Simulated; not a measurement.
# Mn2Co3Ge: what a guessed cell relaxes into

Aim: relax a trial structure of Mn2Co3Ge and see where it ends.

Program: an electronic-structure code. Level of theory: DFT PBE, scalar-relativistic, plane waves, PAW. These are calculated values, not measurements.

## 1. The starting structure

Symmetry: R-3m, No. 166, trigonal system. The conventional cell has a = 3.921 Å, b = 3.921 Å, c = 17.984 Å, α = 90.00°, β = 90.00°, γ = 120.00°. Around Mn (site symmetry 3m) lie 1 Co at 1.72 Å. Co (site symmetry 3m) has 1 Ge at 1.91 Å as nearest neighbours. Around Co (site symmetry -3m) lie 2 Mn at 1.72 Å. Ge (site symmetry -3m) has 2 Co at 1.91 Å as nearest neighbours.

Structure file:

```cif
data_structure
_symmetry_space_group_name_H-M 'P 1'
_symmetry_Int_Tables_number 1
_cell_length_a 6.4078
_cell_length_b 6.4078
_cell_length_c 6.4078
_cell_angle_alpha 35.627
_cell_angle_beta 35.627
_cell_angle_gamma 35.627
_cell_volume 79.80
loop_
_atom_site_label
_atom_site_type_symbol
_atom_site_fract_x
_atom_site_fract_y
_atom_site_fract_z
_atom_site_occupancy
Mn1 Mn 0.40417 0.40417 0.40417 1
Mn2 Mn 0.59583 0.59583 0.59583 1
Co1 Co 0.10626 0.10626 0.10626 1
Co2 Co 0.89374 0.89374 0.89374 1
Co3 Co 0.50000 0.50000 0.50000 1
Ge1 Ge 0.00000 0.00000 0.00000 1
```

Recipe of the guess: random cell by space group and Wyckoff sites (R-3m, No. 166). Lengths come from tabulated atomic sizes and are only a guess.

## 2. Probe: one point on a coarse mesh

The input, input.yaml:

```yaml
crystal:
  lattice:
    - [1.96026945, 1.1317621, 5.99471157]
    - [-1.96026945, 1.1317621, 5.99471157]
    - [0.0, -2.26352419, 5.99471157]
  atoms:
    - { symbol: Mn, position: [0.40417327, 0.40417327, 0.40417327], spin: 4.0 }
    - { symbol: Mn, position: [0.59582673, 0.59582673, 0.59582673], spin: 4.0 }
    - { symbol: Co, position: [0.10626366, 0.10626366, 0.10626366], spin: 3.0 }
    - { symbol: Co, position: [0.89373634, 0.89373634, 0.89373634], spin: 3.0 }
    - { symbol: Co, position: [0.5, 0.5, 0.5], spin: 3.0 }
    - { symbol: Ge, position: [0.0, 0.0, 0.0] }
basis:
  ecutwfc: 420
kpoints:
  mp_grid: { grid: [6, 6, 6] }
hamiltonian:
  xc: pbe
scf:
  occupations: { method: gaussian, width: 0.1 }
  lower_state_search: "off"
output:
  forces: true
  stress: true
  eigenvalues: true
  populations: true
magnetization:
  spin_polarized: true
```

On the command line:

```sh
$ dft run input.yaml --threads 4 --pin off --max-ram 8192MiB --backend cpu --events-out ev --progress --plain --runs-dir out
```

Standard output, shortened:

```text
[...]
SCF converged after 22 iterations
Magnetization: 3.0725 μB (49.0362 up, 45.9638 down)
Absolute magnetization: 3.4023 μB (∫|ρ↑−ρ↓|, with the PAW one-centre terms)
Spin contamination: 0.1127 ħ² per cell (⟨S²⟩ above its minimum at these occupations)
Per-site moments (μB) at R_I (Å): [(0.9433426661046511, 0.7108863387197547), (0.9433426661046506, 0.7108863387197539), (0.3702797962994668, 0.7883122401897759), (0.370279796299467, 0.7883122401897765), (0.02539686657391248, 0.7108863387197539), (-0.015235803012393506, 0.7883122401897759)]
Free energy (F): -27461.938061 eV
[...]
E sigma→0 (E₀):  -27461.920702 eV
Entropy (-TS):   -0.034718 eV (-5.786 meV/atom)
[...]
  atom   4  Co    -0.00000000    -0.00000000    -7.88262928
  atom   5  Co    -0.00000000    -0.00000000    -0.00000000
  atom   6  Ge    -0.00000000     0.00000000     0.00000000
[...]
--- Stress (GPa, compression-positive) ---
        0.869523       0.000000       0.000000
        0.000000       0.869523       0.000000
        0.000000       0.000000     115.082769
  P = ⅓ Tr σ = 38.9406 GPa (389.406 kbar)
--- Band table (eV; the first three rows and the last of 64) ---
[...]
--- Löwdin populations: 6 sites ---
  site symbol       q [e]    m [muB]
     0     Mn     14.6646     1.2000
     1     Mn     14.6646     1.2000
     2     Co     16.8075     0.3861
     3     Co     16.8075     0.3861
     4     Co     16.6964     0.0054
     5     Ge     14.5640    -0.0726
  spilling = 0.008372 (of n_electrons = 95.000000)
```

It took 20 s on 4 threads of Intel Xeon at 2.70GHz, shared host; peak memory 0.66 GiB.

By site:

| atom | moment in the atom's sphere (μB) | Löwdin electrons |
| --- | --- | --- |
| Mn1 | 0.94 | 14.66 |
| Mn2 | 0.94 | 14.66 |
| Co3 | 0.37 | 16.81 |
| Co4 | 0.37 | 16.81 |
| Co5 | 0.03 | 16.70 |
| Ge6 | -0.02 | 14.56 |

The Löwdin counts miss 0.80 of the 95 electrons, which the atomic orbitals do not span, so they are no charges.

From the probe: pressure 38.9 GPa, largest force 9.26 eV/Å, gap on this mesh none (metal). A guess like this is first relaxed loosely on the coarse mesh.

(Part 1 of 4 ends here.)
